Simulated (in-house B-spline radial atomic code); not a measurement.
# No⁵⁶⁺: RPA and G0W0 on different mean-field starts

G0W0 and RPA are one-shot methods. How much does the choice of start matter for No⁵⁶⁺?

Method: RPA, second order, AC-SOSEX and G0W0 (contour deformation) on a non-relativistic mean field, all electrons; no spin-orbit coupling, Breit or QED terms. Code: an in-house B-spline radial atomic code, version 1.

## Step 1: The atom as given

```
element       : nobelium (Z = 102)
charge        : +56
electrons     : 46
configuration : [Kr] 4d10
Hamiltonian   : non-relativistic, point nucleus
starts        : Hartree-Fock, PBE, HSE06, TPSS, SCAN
```

Outer shells as boxes (Hund's rule):

No56+
```
[Kr] core
4d [↑↓][↑↓][↑↓][↑↓][↑↓]
```

## Step 2: Run with the Hartree-Fock start

Settings, as recorded:

```ini
Z = 102
electrons = 46.0
configuration = [Kr] 4d10
hamiltonian = nr
method = hf
lmax = 9
spin_polarised = False
box_radius = 1.93
intervals = 48
```

The run is started by

```bash
> python run_gw.py task.json out
```

task.json lists these runs, among others, and the program works through them in turn.

From the run's result record (rounded, not every field):

```text
{
  "status": "converged",
  "energies [hartree]": {
    "mean_field": -30505.58145,
    "exx_total": -30505.58145,
    "exchange": -391.0222484,
    "rpa": -4.0345718,
    "rpa_summed": -3.962598,
    "direct_second_order": -4.271273,
    "second_order_exchange": 1.1403589,
    "sosex": 1.108001
  },
  "rpa_by_multipole [hartree]": [-0.556546, -1.62592, -0.683267, -0.500133, -0.266018, -0.175236, -0.082418, -0.0451483, -0.0186255, -0.00722991, -0.00173646, -0.000319453],
  "polarisability [bohr^3: independent particles, RPA]": [0.0177454, 0.0129601],
  "gap [hartree]": 15.66104,
  "levels [hartree]": [
    {"name": "4d", "occ": 1, "e": -133.8398, "sx": -6.857639, "vxc": -6.857639, "sc": -0.006180728, "z": 0.9929872, "qp": -133.8501, "tail": -0.004118541},
    {"name": "4p", "occ": 1, "e": -144.4104, "sx": -7.6761, "vxc": -7.6761, "sc": 0.4887641, "z": 0.9507619, "qp": -143.9251, "tail": -0.003385168},
    {"name": "4s", "occ": 1, "e": -150.2192, "sx": -8.054235, "vxc": -8.054235, "sc": 0.4967406, "z": 0.9654357, "qp": -149.7256, "tail": -0.003180748},
    {"name": "3d", "occ": 1, "e": -286.7873, "sx": -14.53861, "vxc": -14.53861, "sc": 0.3988977, "z": 0.984706, "qp": -286.3919, "tail": -0.003576025},
    {"name": "4f", "occ": 0, "e": -118.1788, "sx": -3.392696, "vxc": -3.392696, "sc": -0.168391, "z": 0.9953765, "qp": -118.3527, "tail": -0.005542097}
  ]
}
```

Wall time 1.6 s (1 thread, shared host).

In the record, exx_total is the Hartree-Fock functional on the start's orbitals, rpa_summed the RPA energy up to lmax and rpa the same with the tail beyond it, gap the smallest same-spin excitation energy of the start. For a level, e is the start's value, sx and sc the exchange and correlation self-energies, vxc the start's own term, z the quasi-particle weight, and qp = e + sx − vxc + sc + tail. Deeper levels of weight under 0.85 meet poles of the self-energy and are not shown.

G0W0 moves 4d down by 0.280 eV, to -3642.25 eV.

The largest part of the RPA energy comes from multipole 1 (41 % of the sum).

## Step 3: Run with the PBE start

Settings: those of step 2 with these lines changed.

```diff
@@ -4,3 +4,3 @@
 hamiltonian = nr
-method = hf
+method = pbe,pbe
 lmax = 9
```

Main fields:

```text
{
  "status": "converged",
  "energies [hartree]": {
    "mean_field": -30507.02359,
    "exx_total": -30505.55938,
    "exchange": -390.9751627,
    "rpa": -4.2240796,
    "rpa_summed": -4.1515211,
    "direct_second_order": -4.5218622,
    "second_order_exchange": 1.1965249,
    "sosex": 1.1562469
  },
  "rpa_by_multipole [hartree]": [-0.573298, -1.73877, -0.707076, -0.520517, -0.273174, -0.181201, -0.0836723, -0.0456513, -0.0187985, -0.00728864, -0.0017493, -0.000321649],
  "polarisability [bohr^3: independent particles, RPA]": [0.0216816, 0.0147755],
  "gap [hartree]": 12.22782,
  "levels [hartree]": [
    {"name": "4d", "occ": 1, "e": -132.254, "sx": -6.880342, "vxc": -5.303492, "sc": 0.005374483, "z": 0.990537, "qp": -133.8296, "tail": -0.004147537},
    {"name": "4s", "occ": 1, "e": -147.3158, "sx": -8.043084, "vxc": -5.156072, "sc": 0.8094775, "z": 0.903017, "qp": -149.3964, "tail": -0.002999123},
    {"name": "3d", "occ": 1, "e": -282.5308, "sx": -14.52464, "vxc": -10.28795, "sc": 0.463626, "z": 0.9834932, "qp": -286.3075, "tail": -0.003590111},
    {"name": "4f", "occ": 0, "e": -120.0261, "sx": -3.42004, "vxc": -5.289525, "sc": -0.1777893, "z": 0.9942345, "qp": -118.34, "tail": -0.005602454}
  ]
}
```

It took 1.6 s on 1 thread, shared host.

Highest level 4d: -3598.81 eV in the start, -3641.69 eV after G0W0, weight 0.99.

## Step 4: Run with the HSE06 start

Settings: those of step 3 with these lines changed.

```diff
@@ -4,3 +4,3 @@
 hamiltonian = nr
-method = pbe,pbe
+method = hse06
 lmax = 9
```

Main fields:

```text
{
  "status": "converged",
  "energies [hartree]": {
    "mean_field": -30506.97907,
    "exx_total": -30505.57035,
    "exchange": -390.9856574,
    "rpa": -4.1731135,
    "rpa_summed": -4.1006952,
    "direct_second_order": -4.4527601,
    "second_order_exchange": 1.1812152,
    "sosex": 1.1432771
  },
  "rpa_by_multipole [hartree]": [-0.568849, -1.70781, -0.700931, -0.51513, -0.271358, -0.17962, -0.0833649, -0.0455293, -0.0187567, -0.00727455, -0.00174624, -0.00032113],
  "polarisability [bohr^3: independent particles, RPA]": [0.0205461, 0.0142803],
  "gap [hartree]": 13.06587,
  "levels [hartree]": [
    {"name": "4d", "occ": 1, "e": -132.6493, "sx": -6.873741, "vxc": -5.689086, "sc": 0.001888125, "z": 0.9912665, "qp": -133.8362, "tail": -0.004141515},
    {"name": "4p", "occ": 1, "e": -142.569, "sx": -7.676594, "vxc": -5.843994, "sc": 0.779431, "z": 0.8659683, "qp": -143.6253, "tail": -0.003107976},
    {"name": "4s", "occ": 1, "e": -148.0531, "sx": -8.04676, "vxc": -5.891728, "sc": 0.6969932, "z": 0.9288633, "qp": -149.5143, "tail": -0.003079849},
    {"name": "4f", "occ": 0, "e": -119.5834, "sx": -3.412814, "vxc": -4.831242, "sc": -0.175297, "z": 0.9945603, "qp": -118.3459, "tail": -0.00558803}
  ]
}
```

Wall time 1.7 s (1 thread, shared host).

Highest level 4d: -3609.57 eV in the start, -3641.87 eV after G0W0, weight 0.99.

## Step 5: Run with the TPSS start

Settings: those of step 4 with these lines changed.

```diff
@@ -4,3 +4,3 @@
 hamiltonian = nr
-method = hse06
+method = tpss,tpss
 lmax = 9
```

Main fields:

```text
{
  "status": "converged",
  "energies [hartree]": {
    "mean_field": -30507.00198,
    "exx_total": -30505.56804,
    "exchange": -390.9734171,
    "rpa": -4.2172275,
    "rpa_summed": -4.1447607,
    "direct_second_order": -4.5132833,
    "second_order_exchange": 1.1944921,
    "sosex": 1.1544509
  },
  "rpa_by_multipole [hartree]": [-0.571967, -1.73576, -0.70617, -0.519787, -0.272835, -0.180947, -0.0835717, -0.0455952, -0.0187754, -0.00727945, -0.00174709, -0.00032123],
  "polarisability [bohr^3: independent particles, RPA]": [0.0216035, 0.0147421],
  "gap [hartree]": 12.28817,
  "levels [hartree]": [
    {"name": "4d", "occ": 1, "e": -132.2603, "sx": -6.876953, "vxc": -5.301653, "sc": 0.005030752, "z": 0.9906144, "qp": -133.8347, "tail": -0.00414037},
    {"name": "4s", "occ": 1, "e": -147.45, "sx": -8.046592, "vxc": -5.287517, "sc": 0.7981433, "z": 0.9058425, "qp": -149.4139, "tail": -0.003003632},
    {"name": "3d", "occ": 1, "e": -282.5427, "sx": -14.52333, "vxc": -10.28344, "sc": 0.4610107, "z": 0.9833438, "qp": -286.3252, "tail": -0.003587027},
    {"name": "4f", "occ": 0, "e": -119.9721, "sx": -3.418383, "vxc": -5.227238, "sc": -0.1769407, "z": 0.9942715, "qp": -118.3458, "tail": -0.005593292}
  ]
}
```

It took 1.6 s on 1 thread, shared host.

Highest level 4d: -3598.98 eV in the start, -3641.83 eV after G0W0, weight 0.99.

## Step 6: Run with the SCAN start

Settings: those of step 5 with these lines changed.

```diff
@@ -4,3 +4,3 @@
 hamiltonian = nr
-method = tpss,tpss
+method = scan,scan
 lmax = 9
```

Main fields:

```text
{
  "status": "converged",
  "energies [hartree]": {
    "mean_field": -30508.54116,
    "exx_total": -30505.567,
    "exchange": -390.9923149,
    "rpa": -4.196529,
    "rpa_summed": -4.1244258,
    "direct_second_order": -4.4881121,
    "second_order_exchange": 1.1880688,
    "sosex": 1.1486579
  },
  "rpa_by_multipole [hartree]": [-0.569247, -1.72714, -0.702884, -0.517151, -0.271496, -0.179993, -0.0831605, -0.0453695, -0.0186837, -0.00724322, -0.00173827, -0.000319535],
  "polarisability [bohr^3: independent particles, RPA]": [0.0214044, 0.0146488],
  "gap [hartree]": 12.41021,
  "levels [hartree]": [
    {"name": "4d", "occ": 1, "e": -132.3454, "sx": -6.873812, "vxc": -5.378215, "sc": 0.003488719, "z": 0.9908268, "qp": -133.8416, "tail": -0.004112869},
    {"name": "4s", "occ": 1, "e": -147.8497, "sx": -8.055039, "vxc": -5.687393, "sc": 0.7639631, "z": 0.9137532, "qp": -149.4564, "tail": -0.003010628},
    {"name": "3d", "occ": 1, "e": -282.9341, "sx": -14.51703, "vxc": -10.65397, "sc": 0.4477215, "z": 0.9774239, "qp": -286.353, "tail": -0.003554863},
    {"name": "4f", "occ": 0, "e": -119.9352, "sx": -3.417611, "vxc": -5.181522, "sc": -0.1753498, "z": 0.9943743, "qp": -118.3522, "tail": -0.005558426}
  ]
}
```

Run time: 1.6 s. Hardware: 1 thread, shared host.

Highest level 4d: -3601.30 eV in the start, -3642.02 eV after G0W0, weight 0.99.

## Step 7: The members side by side

```csv
start,level,mean field (eV),G0W0 (eV),weight,RPA (hartree),RPA+SOSEX (hartree),"α, direct RPA (bohr³)",time,miss (eV)
Hartree-Fock,4d,-3641.97,-3642.25,0.993,-4.03457,-2.92657,0.01296,1.6 s,+15.2
PBE,4d,-3598.81,-3641.69,0.991,-4.22408,-3.06783,0.01478,1.6 s,+14.7
HSE06,4d,-3609.57,-3641.87,0.991,-4.17311,-3.02984,0.01428,1.7 s,+14.9
TPSS,4d,-3598.98,-3641.83,0.991,-4.21723,-3.06278,0.01474,1.6 s,+14.8
SCAN,4d,-3601.30,-3642.02,0.991,-4.19653,-3.04787,0.01465,1.6 s,+15.0
```

The miss is the G0W0 removal energy (the level with its sign changed) less the tabulated theoretical ionisation energy, 3627.0 ± 5 eV. Times are single runs on a shared host.

## Step 8: What came out

```
                                          quantity                                                              value
   highest level, mean field (range over the runs)                                            -3641.97 to -3598.81 eV
         highest level, G0W0 (range over the runs)                                            -3642.25 to -3641.69 eV
                            RPA correlation energy                                           -4.224 to -4.035 hartree
                                         RPA+SOSEX                                         -3.0678 to -2.9266 hartree
tabulated theoretical ionisation energy (4d shell)  3627.0 ± 5 eV (NIST Atomic Spectra Database, ionization energies)
               G0W0 removal energy less that value                                                  +14.7 to +15.2 eV
```

What this shows: Across the starts the mean-field level varies by 43.2 eV and the G0W0 level by 0.56 eV (1.3 % as much). Starts without exact exchange bind the level too weakly, through self-interaction, and G0W0 pulls it down by 41 to 43 eV. The RPA energy is largest in size on PBE and smallest on Hartree-Fock, 4.5 % apart; over the runs it loosely follows the gap of the start, as smaller excitation energies give more correlation. All runs miss the tabulated theoretical ionisation energy, 3627.0 ± 5 eV, by about +14.9 eV (+0.41 %), far more than they differ among themselves. Relativity is left out, and for this shell its effect can be as large as the miss, so the comparison tests the Hamiltonian as much as the method. Read as a removal energy, the bare PBE level is off by -28.2 eV (-0.78 %) and the nearest bare level, Hartree-Fock's, by +15.0 eV. For so heavy an element the non-relativistic levels are a model, not the real atom's.
